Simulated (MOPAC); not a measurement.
# MNDO run of SnH2ClO2F (SMILES [OH][Sn]([OH])([F])[Cl])

Aim: the adiabatic ionisation energy of SnH2ClO2F at MNDO, from 2 runs. 

The calculation is run with MOPAC 23.2.5.

6 further runs of the same task are left out: 6 set aside as unsound or not needed.

### 1 The molecule

SnH2ClO2F: 7 atoms, total charge 0, spin state singlet. As SMILES, `[OH][Sn]([OH])([F])[Cl]`. All atoms were displaced at random from a relaxed shape. The run starts from this shape.

Bond lengths: O1–Sn2 1.947 Å, Sn2–O3 1.914 Å, Sn2–F4 1.911 Å, Sn2–Cl5 2.279 Å, O1–H6 0.951 Å, O3–H7 0.985 Å. Angles: O1–Sn2–O3 109.5°, O1–Sn2–F4 106.1°, O1–Sn2–Cl5 114.2°, O3–Sn2–F4 110.8°, O3–Sn2–Cl5 109.1°, F4–Sn2–Cl5 107.2°, Sn2–O1–H6 112.0°, Sn2–O3–H7 112.3°.

### 2 A geometry optimisation at MNDO

mol.mop reads:

```
MNDO SINGLET CYCLES=300 GNORM=0.01 PRECISE DISP MULLIK AUX(PRECISION=9) THREADS=1
ClFH2O2Sn charge 0
[OH][Sn]([OH])([F])[Cl]
O     -1.211922     0.279945     1.073815
Sn     0.110514     0.136237    -0.348098
O      1.747188    -0.549297     0.369173
F     -0.623710    -1.070338    -1.634639
Cl     0.535226     2.097779    -1.428484
H     -2.096317     0.141619     0.753245
H      1.602365    -1.092412     1.177599
```

On the command line:

```sh
$ mopac mol.mop
```

mol.out:

```text
MOPAC v23.2.5
MNDO CALCULATION RESULTS
[...]
 *  GNORM      - EXIT WHEN GRADIENT NORM DROPS BELOW 0.010
[...]
           Empirical Formula: H2 O2 Sn F Cl  =     7 atoms
      MOLECULAR POINT GROUP   :   C1
[...]
 CYCLE:     1 TIME:   0.004 TIME LEFT:  2.00D  GRAD.:   107.515 HEAT: -126.5074
[...]
 CYCLE:    79 TIME:   0.004 TIME LEFT:  2.00D  GRAD.:     0.004 HEAT: -130.5294
[...]
     SCF FIELD WAS ACHIEVED
[...]
                              SUM =       -130.52938 KCAL/MOL = FINAL HEAT OF FORMATION
          TOTAL ENERGY            =      -1602.22672 EV
          ELECTRONIC ENERGY       =      -3655.91949 EV
          CORE-CORE REPULSION     =       2053.69276 EV
          COSMO AREA              =        127.41 SQUARE ANGSTROMS
          COSMO VOLUME            =        116.10 CUBIC ANGSTROMS
          GRADIENT NORM           =          0.00390          =       0.00147 PER ATOM
          IONIZATION POTENTIAL    =         12.817666 EV
          HOMO LUMO ENERGIES (EV) =        -12.818 -3.412
          NO. OF FILLED LEVELS    =         16
          MOLECULAR WEIGHT        =        207.1560         POINT GROUP:  C1
[...]
                             CARTESIAN COORDINATES
   1    O       -1.291771040     0.262602880     1.043397259
   2   Sn        0.092340814     0.106999080    -0.351825647
   3    O        1.710176366    -0.762243308     0.363268624
   4    F       -0.587713636    -1.088067253    -1.646370462
   5   Cl        0.536428812     2.118141958    -1.352595241
   6    H       -2.139760854     0.479948508     0.706898375
   7    H        2.145201989    -0.239737150     1.009959827
           Empirical Formula: H2 O2 Sn F Cl  =     7 atoms
      MOLECULAR POINT GROUP   :   C1
[...]
              NET ATOMIC CHARGES AND DIPOLE CONTRIBUTIONS
  ATOM NO.   TYPE          CHARGE      No. of ELECS.   s-Pop       p-Pop
    1          O          -0.383499        6.3835     1.83167     4.55183
    2         Sn           1.006363        2.9936     1.29735     1.69629
    3          O          -0.353624        6.3536     1.83249     4.52114
    4          F          -0.410315        7.4103     1.88521     5.52511
    5         Cl          -0.247574        7.2476     1.98575     5.26183
    6          H           0.194542        0.8055     0.80546
    7          H           0.194107        0.8059     0.80589
 DIPOLE           X         Y         Z       TOTAL
 POINT-CHG.     0.442     1.179     2.216     2.548
 HYBRID        -0.559     0.148    -0.364     0.684
 SUM           -0.117     1.326     1.851     2.281
[...]
 * JOB ENDED NORMALLY *
[...]
```

Wall time 0.14 s (1 thread of Intel Xeon 6975P-C (Granite Rapids), shared host).

Step by step:

```csv
step,energy from the first frame kept (eV),largest force (eV/Å)
0,0.0000,3.3411
4,-0.1264,0.3487
8,-0.1351,0.1744
12,-0.1425,0.1609
16,-0.1502,0.1368
20,-0.1591,0.0808
24,-0.1625,0.1918
28,-0.1650,0.0537
32,-0.1665,0.0616
36,-0.1674,0.0315
40,-0.1680,0.0355
44,-0.1691,0.1584
48,-0.1706,0.0363
52,-0.1732,0.0944
56,-0.1740,0.0163
60,-0.1742,0.0096
64,-0.1743,0.0132
68,-0.1744,0.0688
72,-0.1744,0.0104
76,-0.1744,0.0004
78,-0.1744,0.0001
```

After the run. Bond lengths: O1–Sn2 1.971 Å, Sn2–O3 1.971 Å, Sn2–F4 1.889 Å, Sn2–Cl5 2.290 Å, O1–H6 0.938 Å, O3–H7 0.938 Å. Angles: O1–Sn2–O3 110.8°, O1–Sn2–F4 106.4°, O1–Sn2–Cl5 112.1°, O3–Sn2–F4 105.4°, O3–Sn2–Cl5 112.8°, F4–Sn2–Cl5 109.0°, Sn2–O1–H6 113.5°, Sn2–O3–H7 112.6°.

### 3 The doublet cation: a structure relaxation at MNDO

run.mop reads:

```
GNORM=0.05 CYCLES=300 DISP CHARGE=1 MNDO AUX(PRECISION=6) THREADS=1


O     -1.291771 1     0.262603 1     1.043397 1
Sn     0.092341 1     0.106999 1    -0.351826 1
O      1.710176 1    -0.762243 1     0.363269 1
F     -0.587714 1    -1.088067 1    -1.646370 1
Cl     0.536429 1     2.118142 1    -1.352595 1
H     -2.139761 1     0.479949 1     0.706898 1
H      2.145202 1    -0.239737 1     1.009960 1
```

On the command line:

```sh
$ mopac run.mop
```

run.out:

```text
MOPAC v23.2.5
MNDO CALCULATION RESULTS
[...]
 *  GNORM      - EXIT WHEN GRADIENT NORM DROPS BELOW 0.050
[...]
           Empirical Formula: H2 O2 Sn F Cl  =     7 atoms
      MOLECULAR POINT GROUP   :   C1
[...]
 CYCLE:     1 TIME:   0.004 TIME LEFT:  2.00D  GRAD.:   115.888 HEAT:  135.2652
[...]
 CYCLE:   105 TIME:   0.000 TIME LEFT:  2.00D  GRAD.:     0.039 HEAT:  120.6414
[...]
     SCF FIELD WAS ACHIEVED
[...]
                              SUM =        120.64143 KCAL/MOL = FINAL HEAT OF FORMATION
          TOTAL ENERGY            =      -1591.33493 EV
          ELECTRONIC ENERGY       =      -3639.92894 EV
          CORE-CORE REPULSION     =       2048.59401 EV
          COSMO AREA              =        129.59 SQUARE ANGSTROMS
          COSMO VOLUME            =        119.16 CUBIC ANGSTROMS
          GRADIENT NORM           =          0.03865          =       0.01461 PER ATOM
          IONIZATION POTENTIAL    =         18.193251 EV
          ALPHA SOMO LUMO (EV)    =        -18.193 -9.257
          BETA  SOMO LUMO (EV)    =        -18.201 -9.219
          NO. OF ALPHA ELECTRONS  =         16
          NO. OF BETA  ELECTRONS  =         15
          MOLECULAR WEIGHT        =        207.1560         POINT GROUP:  C1
[...]
                             CARTESIAN COORDINATES
   1    O       -1.121689012     0.164594311     1.208935597
   2   Sn       -0.097137338     0.241119526    -0.470514030
   3    O        1.631566580    -0.626948763     0.384798058
   4    F       -0.439442567    -1.218811213    -1.593967410
   5   Cl        0.739628839     2.122069732    -1.416835234
   6    H       -2.019389404    -0.108268136     1.112627869
   7    H        1.867663161    -0.711167013     1.300369165
           Empirical Formula: H2 O2 Sn F Cl  =     7 atoms
      MOLECULAR POINT GROUP   :   C1
[...]
              NET ATOMIC CHARGES AND DIPOLE CONTRIBUTIONS
  ATOM NO.   TYPE          CHARGE      No. of ELECS.   s-Pop       p-Pop
    1          O          -0.299824        6.2998     1.83625     4.46358
    2         Sn           1.075168        2.9248     1.34362     1.58121
    3          O           0.019307        5.9807     1.83892     4.14177
    4          F          -0.345520        7.3455     1.88577     5.45975
    5         Cl           0.021494        6.9785     1.98879     4.98971
    6          H           0.242068        0.7579     0.75793
    7          H           0.287306        0.7127     0.71269
 DIPOLE           X         Y         Z       TOTAL
 POINT-CHG.     1.967     0.404     3.966     4.446
 HYBRID        -0.397    -1.025     0.144     1.109
 SUM            1.570    -0.621     4.110     4.443
[...]
                    (S**2)  =    0.755027
[...]
 * JOB ENDED NORMALLY *
[...]
```

Wall time 0.18 s (1 thread of Intel Xeon 6975P-C (Granite Rapids), shared host).

Steps, from the record of the run:

```csv
step,energy from the first frame kept (eV),largest force (eV/Å)
0,0.0000,4.3717
5,-0.4742,0.7737
10,-0.5937,0.2715
15,-0.6121,0.0779
20,-0.6179,0.0485
25,-0.6203,0.0428
30,-0.6214,0.0481
35,-0.6246,0.0926
40,-0.6263,0.0994
45,-0.6279,0.1820
50,-0.6296,0.1638
55,-0.6309,0.0288
60,-0.6316,0.0208
65,-0.6324,0.0249
70,-0.6336,0.0453
75,-0.6338,0.0167
80,-0.6340,0.0173
85,-0.6341,0.0035
90,-0.6341,0.0044
95,-0.6341,0.0022
100,-0.6341,0.0012
104,-0.6341,0.0009
```

After the run. Bond lengths: O1–Sn2 1.969 Å, Sn2–O3 2.115 Å, Sn2–F4 1.874 Å, Sn2–Cl5 2.266 Å, O1–H6 0.943 Å, O3–H7 0.949 Å. Angles: O1–Sn2–O3 93.7°, O1–Sn2–F4 112.7°, O1–Sn2–Cl5 125.5°, O3–Sn2–F4 94.1°, O3–Sn2–Cl5 102.0°, F4–Sn2–Cl5 117.6°, Sn2–O1–H6 114.8°, Sn2–O3–H7 129.0°.

### 4 Summary of results

At MNDO:

| quantity | value |
| --- | --- |
| run 1, MNDO: total energy at the end | -58.88075 Eh |
| run 1, MNDO: dipole moment | 2.28 D |
| run 1, MNDO: HOMO energy | -12.82 eV |
| run 1, MNDO: LUMO energy | -3.41 eV |
| run 1, MNDO: HOMO–LUMO gap | 9.41 eV |
| run 1, MNDO: heat of formation | -130.5 kcal/mol |
| doublet cation: total energy at the end | -58.48048 Eh |
| doublet cation: HOMO energy (over α and β) | -18.19 eV |
| doublet cation: LUMO energy (over α and β) | -9.26 eV |
| doublet cation: heat of formation | 120.6 kcal/mol |
| doublet cation: ⟨S²⟩ | 0.755 |
| adiabatic ionisation energy (to the doublet cation, no zero-point term) | 10.892 eV |

In words: The adiabatic ionisation energy (to the doublet cation, no zero-point term) is 10.89 eV (251 kcal/mol). The optimisation (run 1, MNDO) took 78 steps and changed the energy by -0.174 eV. The optimisation (doublet cation) took 104 steps and changed the energy by -0.634 eV.
